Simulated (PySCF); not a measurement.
# C8H9F: a tour of settings, part 2 of 2

PySCF 2.14.0. Atoms count from 0.

## 5. Indirect couplings: PBE0/def2-SVPD

What the job is given:

```
{"job": {"kind": "j", "xc": "PBE0", "basis": "def2-SVPD", "scf": {"level_shift": 2.0, "max_cycle": 99}}, "charge": 0, "multiplicity": 1}
C      2.350243     0.105952    -0.283448
C      1.351179     0.494652     0.804868
C     -0.040981     0.122689     0.414607
C     -0.745565    -1.214038     0.382418
C     -1.611127    -0.756704    -0.807560
C     -2.168019     0.374725     0.038331
C     -1.299293    -0.089810     1.223385
C     -0.923212     0.575534    -0.774133
F     -0.675589     1.445903    -1.774663
H      2.327516    -0.968373    -0.451718
H      3.358412     0.392502     0.005270
H      2.100661     0.606414    -1.215935
H      1.401219     1.573242     0.979846
H      1.598441    -0.012753     1.741023
H     -0.396552    -2.189080     0.667986
H     -2.056333    -1.296743    -1.621445
H     -3.121209     0.866901    -0.003122
H     -1.458552    -0.024695     2.283942
```

Method: PBE0/def2-SVPD indirect spin-spin coupling, non-relativistic, gas phase.

The program printed:

```text
final grid: 149616 points
cycle   1  E = -408.8368612922  dE =  2.126e+00  |g| = 1.152e+00  |ddm| = 6.917e+00
cycle   2  E = -409.1036752954  dE = -2.668e-01  |g| = 4.718e-01  |ddm| = 2.289e+00
cycle   3  E = -409.1549849543  dE = -5.131e-02  |g| = 3.054e-01  |ddm| = 2.126e+00
cycle   4  E = -409.1774282965  dE = -2.244e-02  |g| = 2.077e-01  |ddm| = 1.222e+00
cycle   5  E = -409.1886615366  dE = -1.123e-02  |g| = 1.442e-01  |ddm| = 4.467e-01
cycle   6  E = -409.1942086251  dE = -5.547e-03  |g| = 1.050e-01  |ddm| = 2.498e-01
cycle   7  E = -409.1971843933  dE = -2.976e-03  |g| = 7.825e-02  |ddm| = 2.316e-01
cycle   8  E = -409.1988794615  dE = -1.695e-03  |g| = 5.870e-02  |ddm| = 2.085e-01
cycle   9  E = -409.1998538603  dE = -9.744e-04  |g| = 4.477e-02  |ddm| = 1.713e-01
cycle  10  E = -409.2004266463  dE = -5.728e-04  |g| = 3.469e-02  |ddm| = 1.304e-01
cycle  11  E = -409.2007747859  dE = -3.481e-04  |g| = 2.703e-02  |ddm| = 9.762e-02
cycle  12  E = -409.2009923825  dE = -2.176e-04  |g| = 2.101e-02  |ddm| = 8.107e-02
cycle  13  E = -409.2011258707  dE = -1.335e-04  |g| = 1.679e-02  |ddm| = 6.366e-02
cycle  14  E = -409.2012113757  dE = -8.550e-05  |g| = 1.335e-02  |ddm| = 5.253e-02
cycle  15  E = -409.2012665291  dE = -5.515e-05  |g| = 1.073e-02  |ddm| = 4.511e-02
cycle  16  E = -409.2013031575  dE = -3.663e-05  |g| = 8.561e-03  |ddm| = 3.862e-02
cycle  17  E = -409.2013268914  dE = -2.373e-05  |g| = 6.924e-03  |ddm| = 3.277e-02
cycle  18  E = -409.2013425671  dE = -1.568e-05  |g| = 5.643e-03  |ddm| = 2.796e-02
cycle  19  E = -409.2013531336  dE = -1.057e-05  |g| = 4.606e-03  |ddm| = 2.419e-02
cycle  20  E = -409.2013603113  dE = -7.178e-06  |g| = 3.766e-03  |ddm| = 2.082e-02
cycle  21  E = -409.2013651860  dE = -4.875e-06  |g| = 3.100e-03  |ddm| = 1.780e-02
cycle  22  E = -409.2013685226  dE = -3.337e-06  |g| = 2.558e-03  |ddm| = 1.522e-02
cycle  23  E = -409.2013708280  dE = -2.305e-06  |g| = 2.113e-03  |ddm| = 1.301e-02
cycle  24  E = -409.2013724181  dE = -1.590e-06  |g| = 1.764e-03  |ddm| = 1.110e-02
cycle  25  E = -409.2013735319  dE = -1.114e-06  |g| = 1.469e-03  |ddm| = 9.458e-03
cycle  26  E = -409.2013743149  dE = -7.829e-07  |g| = 1.224e-03  |ddm| = 8.052e-03
cycle  27  E = -409.2013748637  dE = -5.488e-07  |g| = 1.026e-03  |ddm| = 6.840e-03
cycle  28  E = -409.2013752525  dE = -3.888e-07  |g| = 8.615e-04  |ddm| = 5.821e-03
cycle  29  E = -409.2013755291  dE = -2.766e-07  |g| = 7.238e-04  |ddm| = 4.952e-03
cycle  30  E = -409.2013757260  dE = -1.969e-07  |g| = 6.104e-04  |ddm| = 4.206e-03
cycle  31  E = -409.2013758668  dE = -1.408e-07  |g| = 5.160e-04  |ddm| = 3.566e-03
cycle  32  E = -409.2013759684  dE = -1.016e-07  |g| = 4.351e-04  |ddm| = 3.034e-03
cycle  33  E = -409.2013760411  dE = -7.274e-08  |g| = 3.693e-04  |ddm| = 2.577e-03
cycle  34  E = -409.2013760936  dE = -5.249e-08  |g| = 3.140e-04  |ddm| = 2.188e-03
cycle  35  E = -409.2013761317  dE = -3.813e-08  |g| = 2.669e-04  |ddm| = 1.863e-03
cycle  36  E = -409.2013761594  dE = -2.772e-08  |g| = 2.269e-04  |ddm| = 1.586e-03
cycle  37  E = -409.2013761795  dE = -2.008e-08  |g| = 1.937e-04  |ddm| = 1.346e-03
cycle  38  E = -409.2013761943  dE = -1.474e-08  |g| = 1.648e-04  |ddm| = 1.149e-03
cycle  39  E = -409.2013762050  dE = -1.074e-08  |g| = 1.407e-04  |ddm| = 9.796e-04
cycle  40  E = -409.2013762128  dE = -7.824e-09  |g| = 1.207e-04  |ddm| = 8.343e-04
cycle  41  E = -409.2013762186  dE = -5.772e-09  |g| = 1.032e-04  |ddm| = 7.133e-04
cycle  42  E = -409.2013762228  dE = -4.246e-09  |g| = 8.830e-05  |ddm| = 6.085e-04
cycle  43  E = -409.2013762260  dE = -3.130e-09  |g| = 7.542e-05  |ddm| = 5.194e-04
cycle  44  E = -409.2013762283  dE = -2.296e-09  |g| = 6.469e-05  |ddm| = 4.437e-04
cycle  45  E = -409.2013762300  dE = -1.695e-09  |g| = 5.544e-05  |ddm| = 3.800e-04
cycle  46  E = -409.2013762312  dE = -1.242e-09  |g| = 4.805e-05  |ddm| = 3.250e-04
cycle  47  E = -409.2013762321  dE = -9.288e-10  |g| = 4.119e-05  |ddm| = 2.789e-04
cycle  48  E = -409.2013762328  dE = -6.871e-10  |g| = 3.534e-05  |ddm| = 2.390e-04
cycle  49  E = -409.2013762333  dE = -5.060e-10  |g| = 3.046e-05  |ddm| = 2.047e-04
level shift removed, Fock matrix diagonalised once more
converged SCF energy = -409.2013762333

Indirect spin-spin couplings (Hz)
  i      j    bonds     total        FC       PSO       DSO        SD
  0 C    8 F    4      0.750     0.480     0.292     0.041    -0.063
  0 C    9 H    1    155.421   153.766     0.947     0.708         -
  0 C   10 H    1    157.355   155.669     1.031     0.654         -
  0 C   11 H    1    157.628   155.998     0.906     0.723         -
  0 C   12 H    2     -7.037    -7.035     0.151    -0.153         -
  0 C   13 H    2     -7.983    -7.969     0.150    -0.164         -
  0 C   14 H    4     -0.326    -0.337     0.026    -0.015         -
  0 C   15 H    5      0.511     0.554     0.117    -0.160         -
  0 C   16 H    5      0.194     0.271     0.213    -0.290         -
  0 C   17 H    4     -0.713    -0.630     0.172    -0.255         -
  1 C    8 F    3      1.777     1.342     0.446    -0.017     0.006
  1 C    9 H    2     -7.594    -7.622     0.135    -0.107         -
  1 C   10 H    2     -5.867    -5.871     0.150    -0.146         -
  1 C   11 H    2     -7.622    -7.639     0.105    -0.088         -
  1 C   12 H    1    164.974   163.288     0.737     0.948         -
  1 C   13 H    1    160.368   158.634     0.781     0.953         -
  1 C   14 H    3      3.270     3.281     0.055    -0.066         -
  1 C   17 H    3      3.284     3.281     0.066    -0.063         -
  2 C    8 F    2     54.612    41.667     8.421     0.002     4.521
  2 C    9 H    3      3.105     3.096    -0.235     0.243         -
  2 C   10 H    3     13.214    13.336     0.156    -0.278         -
  2 C   11 H    3      3.524     3.481    -0.226     0.270         -
  2 C   12 H    2    -10.876   -10.794    -0.258     0.176         -
  2 C   13 H    2    -10.206   -10.230    -0.140     0.164         -
  2 C   14 H    2     -3.357    -3.374     0.241    -0.223         -
  2 C   15 H    3      1.454     1.580     0.348    -0.474         -
  2 C   16 H    3      1.465     1.591     0.349    -0.475         -
  2 C   17 H    2     -3.626    -3.634     0.236    -0.228         -
  3 C    8 F    3     -3.697    -1.757    -1.930    -0.344     0.334
  3 C   10 H    4     -0.245    -0.177     0.164    -0.231         -
  3 C   12 H    3     10.909    11.089     0.197    -0.377         -
  3 C   13 H    3      3.364     3.306    -0.020     0.078         -
  3 C   14 H    1    234.176   233.282    -0.250     1.144         -
  3 C   15 H    2     -2.050    -2.388     0.601    -0.262         -
  3 C   16 H    3      2.879     3.003     0.409    -0.533         -
  3 C   17 H    2     -3.835    -3.875     0.364    -0.323         -
  4 C    8 F    2     30.407    28.209     2.282    -0.127     0.043
  4 C   12 H    4     -0.155    -0.062     0.254    -0.348         -
  4 C   13 H    4     -0.487    -0.429     0.264    -0.322         -
  4 C   14 H    2     -1.223    -1.568     0.592    -0.247         -
  4 C   15 H    1    237.541   236.675    -0.270     1.136         -
  4 C   16 H    2     -4.510    -4.610     0.417    -0.318         -
  4 C   17 H    3      2.582     2.709     0.403    -0.530         -
  5 C    8 F    2     30.545    28.417     2.256    -0.129     0.001
  5 C   12 H    4     -0.216    -0.160     0.096    -0.152         -
  5 C   13 H    4     -0.621    -0.569     0.258    -0.310         -
  5 C   14 H    3      2.587     2.714     0.399    -0.527         -
  5 C   15 H    2     -4.561    -4.661     0.417    -0.317         -
  5 C   16 H    1    238.312   237.449    -0.267     1.130         -
  5 C   17 H    2     -1.146    -1.490     0.599    -0.255         -
  6 C    8 F    3     -3.407    -1.471    -1.929    -0.346     0.339
  6 C    9 H    4     -0.352    -0.272     0.109    -0.189         -
  6 C   10 H    4      1.257     1.357     0.184    -0.285         -
  6 C   11 H    4     -0.475    -0.355     0.132    -0.252         -
  6 C   12 H    3      0.816     0.848     0.022    -0.055         -
  6 C   13 H    3      3.669     3.612    -0.040     0.096         -
  6 C   14 H    2     -3.786    -3.828     0.361    -0.319         -
  6 C   15 H    3      2.854     2.977     0.411    -0.534         -
  6 C   16 H    2     -1.983    -2.325     0.609    -0.267         -
  6 C   17 H    1    235.621   234.738    -0.245     1.128         -
  7 C    8 F    1   -553.242  -568.643     6.223     1.177     8.001
  7 C    9 H    4     -0.195    -0.198    -0.069     0.072         -
  7 C   10 H    4     -0.176    -0.132     0.137    -0.182         -
  7 C   12 H    3      4.439     4.368    -0.069     0.141         -
  7 C   13 H    3     15.368    15.439     0.203    -0.274         -
  7 C   14 H    3      3.261     3.300     0.391    -0.430         -
  7 C   15 H    2     -4.945    -4.871     0.124    -0.199         -
  7 C   16 H    2     -4.970    -4.895     0.127    -0.202         -
  7 C   17 H    3      3.219     3.260     0.393    -0.433         -
  8 F   10 H    5     -0.197    -0.115     0.559    -0.631    -0.009
  8 F   11 H    5      1.299     1.180    -1.117     1.289    -0.053
  8 F   12 H    4      1.218     0.853     0.255     0.204    -0.094
  8 F   13 H    4      1.281     1.319     1.136    -1.232     0.059
  8 F   14 H    4     -4.172    -3.107     0.661    -1.567    -0.159
  8 F   15 H    3     12.221    10.777     1.875    -0.625     0.194
  8 F   16 H    3     11.893    10.473     1.871    -0.632     0.181
  8 F   17 H    4     -4.172    -3.125     0.675    -1.562    -0.160
  9 H   10 H    2    -13.535   -13.045     2.096    -2.587         -
  9 H   11 H    2    -13.466   -13.048     1.909    -2.327         -
  9 H   12 H    3     10.179    10.956     1.922    -2.698         -
  9 H   13 H    3      2.852     2.907     0.265    -0.319         -
  9 H   14 H    5      0.309     0.018    -0.786     1.077         -
  9 H   16 H    6     -0.319    -0.003     0.841    -1.157         -
  9 H   17 H    5     -0.221     0.021     0.638    -0.880         -
 10 H   11 H    2    -13.610   -13.137     2.051    -2.525         -
 10 H   12 H    3      2.267     2.337     0.299    -0.368         -
 10 H   13 H    3      2.604     2.705     0.346    -0.447         -
 10 H   14 H    5     -0.155     0.039     0.569    -0.763         -
 10 H   15 H    6     -0.278    -0.011     0.748    -1.015         -
 10 H   16 H    6     -0.232     0.062     0.824    -1.118         -
 10 H   17 H    5     -0.376    -0.135     0.697    -0.938         -
 11 H   12 H    3      2.655     2.702     0.223    -0.270         -
 11 H   13 H    3     10.406    11.186     1.892    -2.672         -
 11 H   14 H    5     -0.163     0.021     0.484    -0.669         -
 11 H   16 H    6     -0.296    -0.022     0.695    -0.970         -
 11 H   17 H    5     -0.313     0.015     0.854    -1.182         -
 12 H   13 H    2    -14.647   -14.305     1.636    -1.979         -
 12 H   14 H    4     -1.256    -0.810     1.109    -1.556         -
 13 H   15 H    5     -0.283     0.082     1.005    -1.371         -
 13 H   16 H    5     -0.296     0.054     0.965    -1.315         -
 14 H   15 H    3      1.722     1.971     0.792    -1.042         -
 14 H   17 H    3      3.848     4.122     0.803    -1.077         -
 15 H   16 H    3      4.813     5.074     0.819    -1.080         -
 16 H   17 H    3      1.710     1.963     0.810    -1.063         -
```

It took 4.7 min on 1 thread of Intel Xeon at 2.70GHz, shared host; peak memory 1 GiB.

Despite a large level shift, the SCF converged in 49 cycles.

The basis is not made for couplings: without tight functions at the nuclei these values are rough.

In short: J(C7,F8) -553.2 Hz, J(C4,H15) 237.9 Hz, J(C3,H14) 234.9 Hz (means over like pairs).

## 6. Ultraviolet spectrum: M06-2X/pcseg-1

Settings changed since step 5:

```diff
@@ -1,2 +1,2 @@
-{"job": {"kind": "j", "xc": "PBE0", "basis": "def2-SVPD", "scf": {"level_shift": 2.0, "max_cycle": 99}}, "charge": 0, "multiplicity": 1}
+{"job": {"kind": "uv", "xc": "M06-2X", "basis": "pcseg-1", "nstates": 3, "ntriplets": 0, "tda": false, "scf": {"max_cycle": 8}}, "charge": 0, "multiplicity": 3}
 C      2.350243     0.105952    -0.283448
```

Level: M06-2X/pcseg-1.

The program printed:

```text
NotImplementedError: this response code serves closed shells only; the SCF ended at -409.42781973 Eh with <S^2> = 2.0037
```

Run time: 41 s. Hardware: 1 thread of Intel Xeon at 2.70GHz, shared host; peak memory 0.7 GiB.

Diagnosis: The input makes an open shell, and this response code serves closed shells alone. The remedy is to restore the closed-shell charge and spin, or use an unrestricted response code.

## 7. Run by run: spin-spin couplings

Couplings (Hz), each a mean over the pairs like the one named, with basis size and wall time:

```tsv
run	C7–F8	C4–H15	C3–H14	C1–H12	C0–H9	C2–F8	C4–F8	functions	time
wB97X-D/3-21G	-217.2	114.6	113.4	99.0	93.2	26.9	16.1	99	36 s
PBE0/def2-SVPD	-553.2	237.9	234.9	162.7	156.8	54.6	30.5	255	4.7 min
```

## 8. Results

What follows sums up all 2 parts.

| quantity | value |
| --- | --- |
| largest coupling of the table (wB97X-D/3-21G) | 1J(C,F) C7–F8, -217.2 Hz |
| lowest singlet (revPBE/6-31G) | 6.88 eV (180 nm), f = 0.007 |
| brightest single state of those computed | state 22, 9.18 eV, f = 0.068 |
| lowest triplet | 6.22 eV |
| range of J(C7,F8), mean over like pairs | -553.2 to -217.2 Hz |
| property runs in this session | 5, of which 2 failed and 0 gave unsound results |

In words: Single values in the summary come from the first run of each kind that ended normally (wB97X-D/3-21G; revPBE/6-31G), which need not be the best level. In the run at wB97X-D/3-21G, the largest coupling of the table is C7–F8, -217.2 Hz, of which the Fermi-contact term gives -228.2 Hz. Couplings across rotatable bonds belong to this one conformer; where others are populated, the observed values are averages. The lowest triplet lies 0.66 eV below the lowest singlet (triplets in Tamm-Dancoff, singlets in full TDDFT). The basis of revPBE/6-31G has no diffuse functions, so Rydberg states are missing and the high states are unreliable. The coupling C7–F8, as a mean over pairs of its kind, runs from -553.2 Hz (PBE0/def2-SVPD) to -217.2 Hz (wB97X-D/3-21G). Couplings from bases without tight functions are rough.
